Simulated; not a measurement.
# A two-dimensional sheet of GaN of the honeycomb type: a line through a two-coordinate scan, part 2 of 2

One line of a two-coordinate grid on a two-dimensional sheet of GaN of the honeycomb type (2 atoms in the cell): buckling: height of Ga1 above N2 is varied, at lattice constant a of the sheet (both vectors scaled alike) = 3.004 Å.

DFT r2SCAN, scalar-relativistic, plane waves, PAW. The steps go on from the part before.

**7. Point (3.004 Å, 0.571 Å)**

Input file input.yaml:

```yaml
crystal:
  lattice:
    - [3.004, 0.0, 0.0]
    - [-1.502, 2.601540313, 0.0]
    - [0.0, 0.0, 28.0]
  atoms:
    - { symbol: Ga, position: [0.3333333333, 0.6666666667, 0.5101964286] }
    - { symbol: "N", position: [0.6666666667, 0.3333333333, 0.4898035714] }
  periodic: [true, true, false]
basis:
  ecutwfc: 500
kpoints:
  mp_grid: { grid: [9, 9, 1] }
hamiltonian:
  xc: r2scan
scf:
  occupations: { method: gaussian, width: 0.02 }
output:
  forces: true
  stress: true
  eigenvalues: true
```

Command:

```bash
> dft run input.yaml --threads 1 --pin off --max-ram 3072MiB --backend cpu --events-out ev --progress --plain --runs-dir out
```

The program printed:

```text
Warning: RAYON_NUM_THREADS=1 ignored (pool sized by the plan → 1); use --threads N
Engine: dft, aarch64-unknown-linux-gnu
Pseudopotentials: kind: paw
Pseudopotential: Ga, paw, valence charge 13, recommended cutoff 500 eV (meta_gga), Ga.paw
Pseudopotential: N, paw, valence charge 5, recommended cutoff 500 eV (meta_gga), N.paw
Functional definition: r2SCAN
  parameter k0 = 0.174
  parameter k1 = 0.065
  parameter a1 = 4.9479
  exchange = r2scan_x(k0 = k0, k1 = k1, a1 = a1)
  correlation = r2scan_c
Crystal: 2 atoms, lattice volume = 218.821 Å³
Basis set: ecut = 500 eV, 5683 PW (Γ), exchange–correlation on 96×96×864 points (64 copies of the dense FFT grid, shifted against one another)
Bands: 13, of which v1, the nominal top of the filled ones, is band 9 counted from 1 (8 counted from 0)
Symmetry: 6 space group operations
Space group: P3m1 (ITA 156), of the structure as read, at distance tolerance 6.0e-5 Å
k-points: 12 of 81 (time reversal used)
Non-local potential: Ga, projectors of the file, l = 0: 2, l = 1: 2, l = 2: 3, l = 3: 1
Non-local potential: N, projectors of the file, l = 0: 2, l = 1: 2, l = 2: 1
PAW form: soft (Blöchl's): semilocal exchange-correlation on the pseudo side does not see the compensation charge
PAW frozen core: Ga, regenerated for the run's functional (the file was generated under x = pbe(κ = 0.804, μ = 0.2195149727645171), c = pbe(β = 0.06672455060314922))
PAW frozen core: N, regenerated for the run's functional (the file was generated under x = pbe(κ = 0.804, μ = 0.2195149727645171), c = pbe(β = 0.06672455060314922))
PAW one-centre angular grid: Ga, 590 points (default); XC on 160 Gauss nodes
PAW one-centre angular grid: N, 302 points (default); XC on 160 Gauss nodes
Initial density: superposition of atomic densities (neutral atoms: chi_scale 0, normalization atom), corrected by the library's trained network
Initial wavefunctions: pseudopotential atomic-orbital guess
Functional: x = r2scan, c = r2scan; τ floored in thin density (d = 2e-4 eV/Å³)
SCF iter   1: F=—  HF=-4174.560188 eV  |F-HF|=—  |Δ(HF+E_count)|=         —  Δρ=6.14e-3  dr2=1.60e-1  dr2_τ=1.14e-1  ethr=1.77e-3  ⟨swp⟩=9.5  Hψ=1315  notcnv=0
preconditioner: auto → none  [insulator: Δε(μ)=1.719 eV  Ē_g=16.602 eV  σ=0.020 eV  W_gap=1.00  n_scr=16 (ndim 8)  ℏωp=10.6 eV  f_vac=0.839  D(μ)=0.00/eV (n_scr^D=0)  ε∞_Penn≈1.4]
SCF iter   2: F=—  HF=-4174.626864 eV  |F-HF|=—  |Δ(HF+E_count)|=   6.67e-2  Δρ=7.57e-3  dr2=4.26e-1  dr2_τ=1.32e-2  ethr=8.91e-4  ⟨swp⟩=3.5  Hψ=464  notcnv=0  recentre
SCF iter   3: F=—  HF=-4174.564356 eV  |F-HF|=—  |Δ(HF+E_count)|=   6.25e-2  Δρ=2.56e-3  dr2=1.90e-2  dr2_τ=3.03e-4  ethr=8.91e-4  ⟨swp⟩=4.2  Hψ=430  notcnv=0
SCF iter   4: F=—  HF=-4174.564866 eV  |F-HF|=—  |Δ(HF+E_count)|=   5.10e-4  Δρ=7.85e-4  dr2=6.46e-4  dr2_τ=3.25e-5  ethr=1.06e-4  ⟨swp⟩=4.2  Hψ=436  notcnv=0
SCF iter   5: F=—  HF=-4174.565751 eV  |F-HF|=—  |Δ(HF+E_count)|=   8.85e-4  Δρ=1.33e-4  dr2=3.02e-5  dr2_τ=3.52e-6  ethr=3.59e-6  ⟨swp⟩=3.9  Hψ=378  notcnv=0
SCF iter   6: F=—  HF=-4174.565792 eV  |F-HF|=—  |Δ(HF+E_count)|=   4.09e-5  Δρ=3.23e-5  dr2=1.40e-6  dr2_τ=1.09e-7  ethr=1.68e-7  ⟨swp⟩=3.2  Hψ=359  notcnv=0
SCF iter   7: F=—  HF=-4174.565793 eV  |F-HF|=—  |Δ(HF+E_count)|=   1.53e-6  Δρ=8.98e-6  dr2=1.23e-7  dr2_τ=1.23e-8  ethr=7.79e-9  ⟨swp⟩=3.1  Hψ=311  notcnv=0
SCF iter   8: F=-4174.565793 eV  HF=-4174.565793 eV  |F-HF|=4.55e-9  |Δ(HF+E_count)|=   1.91e-7  Δρ=1.56e-6  dr2=1.51e-8  dr2_τ=2.31e-10  ethr=5.56e-10  ⟨swp⟩=10.7  Hψ=1006  notcnv=0
SCF 1 converged in 8 iterations: F = -4174.565793 eV  dr2 = 1.51e-8
SCF converged after 8 iterations
Free energy (F): -4174.565793 eV
Harris-Foulkes:  -4174.565793 eV  (|F-HF|=4.55e-9)
Internal energy: -4174.565793 eV  (E = F + TS)
E sigma→0 (E₀):  -4174.565793 eV
Fermi energy:    -4.415975 eV
--- Per-component energies (eV) ---
  E_band       = -278.881630
  E_kinetic    = 246.760176
  E_local      = -25992.295970  (includes V_loc(G=0)·N_el)
  E_nonlocal   = 474.896279
  E_hartree    = 12786.600268
  E_xc         = -121.790820
  E_vxc        = -144.273070  (∫ρ·V_xc dr)
  E_paw        = -2133.517958  (= ΣΔE_a)
  E_vpaw       = -445.598903  (= ΣTr[D̂ρ^β])
  E_aug_tail   = -0.000023  (compensation charges beyond the density's cutoff)
  E_vtau       = 8.431843  (kinetic-family band-sum trace: ∫τ·v_τ [+ j·A + Jᵃ·Aᵃ] dr)
  E_ewald      = 10565.464888
  E_core_change = -0.682634  (= ΣΔE_core)
  E_smearing   = -0.000000  (= −TS)
  E_closure    = -0.000000  (closes the sum)
  Σ components = -4174.565793   (vs F -4174.565793, Δ=0.00e0)
--- Forces (eV/Å), atoms counted from 1 ---
  atom   1  Ga    -0.00000000    -0.00000000    -2.15213029
  atom   2  N      0.00000000     0.00000000     2.15205021
  max |Σ_I F_I| component: 8.01e-5 eV/Å
--- 2D stress c σ (N/m, compression-positive) ---
        9.275251       0.000000       0.000000
        0.000000       9.275251       0.000000
        0.000000       0.000000       0.000000
  P = ½ c Tr σ = 9.2753 N/m
--- Band table (eV; the first three rows and the last of 12) ---
  k-point 0: bands = ["-21.9271", "-19.2803", "-19.2803", "-18.9041", "-18.9041", "-18.6407", "-9.5589", "-5.1146", "-5.1146", "-3.7175", "-1.5073", "-0.8568", "0.2568"]
  k-point 1: bands = ["-21.8137", "-19.2774", "-19.2469", "-18.9272", "-18.9002", "-18.5630", "-9.3401", "-6.0497", "-5.3654", "-3.4397", "-1.2194", "-0.5531", "0.5884"]
  k-point 2: bands = ["-21.5490", "-19.2392", "-19.1728", "-18.9715", "-18.8770", "-18.3163", "-8.9173", "-7.6928", "-5.9556", "-2.9469", "-0.4072", "0.2656", "1.4418"]
  k-point 11: bands = ["-21.1109", "-19.1581", "-19.0403", "-19.0078", "-18.8400", "-16.6536", "-10.9653", "-9.7609", "-5.9956", "-1.6678", "1.6344", "3.4253", "5.7001"]
```

Wall time 13 s (1 thread of Arm Neoverse V1, shared host); peak memory 0.85 GiB.

Read from this run: gap on the mesh 1.40 eV; ionisation potential 3.45 eV (top face), 6.78 eV (bottom face); electron affinity 2.06 eV (top face), 5.38 eV (bottom face).

**8. Point (3.004 Å, 0.857 Å)**

Changes to input.yaml since step 7:

```diff
@@ -6,4 +6,4 @@
   atoms:
-    - { symbol: Ga, position: [0.3333333333, 0.6666666667, 0.5101964286] }
-    - { symbol: "N", position: [0.6666666667, 0.3333333333, 0.4898035714] }
+    - { symbol: Ga, position: [0.3333333333, 0.6666666667, 0.5153035714] }
+    - { symbol: "N", position: [0.6666666667, 0.3333333333, 0.4846964286] }
   periodic: [true, true, false]
```

Command:

```bash
> dft run input.yaml --threads 1 --pin off --max-ram 3072MiB --backend cpu --events-out ev --progress --plain --runs-dir out
```

The program printed, cut to the lines that bear on the results:

```text
[...]
SCF converged after 8 iterations
Free energy (F): -4173.636234 eV
[...]
E sigma→0 (E₀):  -4173.636234 eV
Entropy (-TS):   -0.000000 eV (-0.000 meV/atom)
Fermi energy:    -4.634296 eV
[...]
--- Forces (eV/Å), atoms counted from 1 ---
  atom   1  Ga    -0.00000000    -0.00000000    -4.41832394
  atom   2  N      0.00000000     0.00000000     4.41827748
[...]
--- 2D stress c σ (N/m, compression-positive) ---
        4.669782       0.000000       0.000000
        0.000000       4.669782       0.000000
        0.000000       0.000000       0.000000
  P = ½ c Tr σ = 4.6698 N/m
--- Band table (eV; the first three rows and the last of 12) ---
  k-point 0: bands = ["-21.1107", "-19.3619", "-19.3619", "-19.1519", "-19.1519", "-19.0703", "-10.3403", "-4.6934", "-4.6934", "-4.5774", "-1.9696", "-1.3091", "-0.1452"]
[...]
```

Run time: 13 s. Hardware: 1 thread of Arm Neoverse V1, shared host; peak memory 0.85 GiB.

From the log: gap on the mesh 0.12 eV (a mesh can miss band crossings, so it may be none).

**9. Point (3.004 Å, 1.000 Å)**

Changes to input.yaml since step 8:

```diff
@@ -6,4 +6,4 @@
   atoms:
-    - { symbol: Ga, position: [0.3333333333, 0.6666666667, 0.5153035714] }
-    - { symbol: "N", position: [0.6666666667, 0.3333333333, 0.4846964286] }
+    - { symbol: Ga, position: [0.3333333333, 0.6666666667, 0.5178571429] }
+    - { symbol: "N", position: [0.6666666667, 0.3333333333, 0.4821428571] }
   periodic: [true, true, false]
```

Command:

```bash
> dft run input.yaml --threads 1 --pin off --max-ram 3072MiB --backend cpu --events-out ev --progress --plain --runs-dir out
```

The program printed, cut to the lines that bear on the results:

```text
[...]
SCF converged after 10 iterations
Free energy (F): -4172.956916 eV
[...]
E sigma→0 (E₀):  -4172.956366 eV
Entropy (-TS):   -0.001101 eV (-0.551 meV/atom)
Fermi energy:    -5.252171 eV
[...]
--- Forces (eV/Å), atoms counted from 1 ---
  atom   1  Ga    -0.00000000    -0.00000000    -4.73054065
  atom   2  N      0.00000000     0.00000000     4.73055273
[...]
--- 2D stress c σ (N/m, compression-positive) ---
        1.474772      -0.000000       0.000000
       -0.000000       1.474772       0.000000
        0.000000       0.000000       0.000000
  P = ½ c Tr σ = 1.4748 N/m
--- Band table (eV; the first three rows and the last of 12) ---
  k-point 0: bands = ["-21.3046", "-20.0836", "-20.0836", "-19.9258", "-19.9258", "-19.8835", "-11.2287", "-5.4539", "-5.0709", "-5.0709", "-2.1858 (-2.1911°)", "-1.3252", "-0.2243"]
[...]
  ° read free of the cell's end (the report's vacuum.weakly_bound_levels)
```

Run time: 15 s. Hardware: 1 thread of Arm Neoverse V1, shared host; peak memory 0.85 GiB.

This gives work function 3.37 eV (top face), 7.13 eV (bottom face).

**10. Results**

The summary covers parts 1 to 2.

```
buckling: height of Ga1 above N2 (Å)  step  energy (meV/atom)  slope (meV/atom per Å)  band gap on the k-mesh (eV)
                               0.000     3                  0                       0                         3.16
                               0.143     4                 10                     140                         2.94
                               0.286     5                 43                     340                         2.48
                               0.429     6                112                     647                         1.95
                               0.571     7                233                    1076                         1.40
                               0.714     –                424                    1616                         0.79
                               0.857     8                698                    2209                         0.12
                               1.000     9               1037                    2365                         0.00
```

Energies count from the lowest point of the line. Rows without a step come from runs not printed here or follow by symmetry. Slopes come from the forces (and the stress, where the cell changes), not from differences of energies.

What this shows: The highest point computed, at 1.000 Å, lies 1037 meV/atom above the lowest. The gap on the mesh reads zero on part of the line; semilocal functionals close small gaps early. This is one cut through a surface in two coordinates; the map's lowest point lies off it. The gap on the mesh closes on part of the grid. The final runs have no spin polarisation, so no magnetic state was tried and one may lie lower.
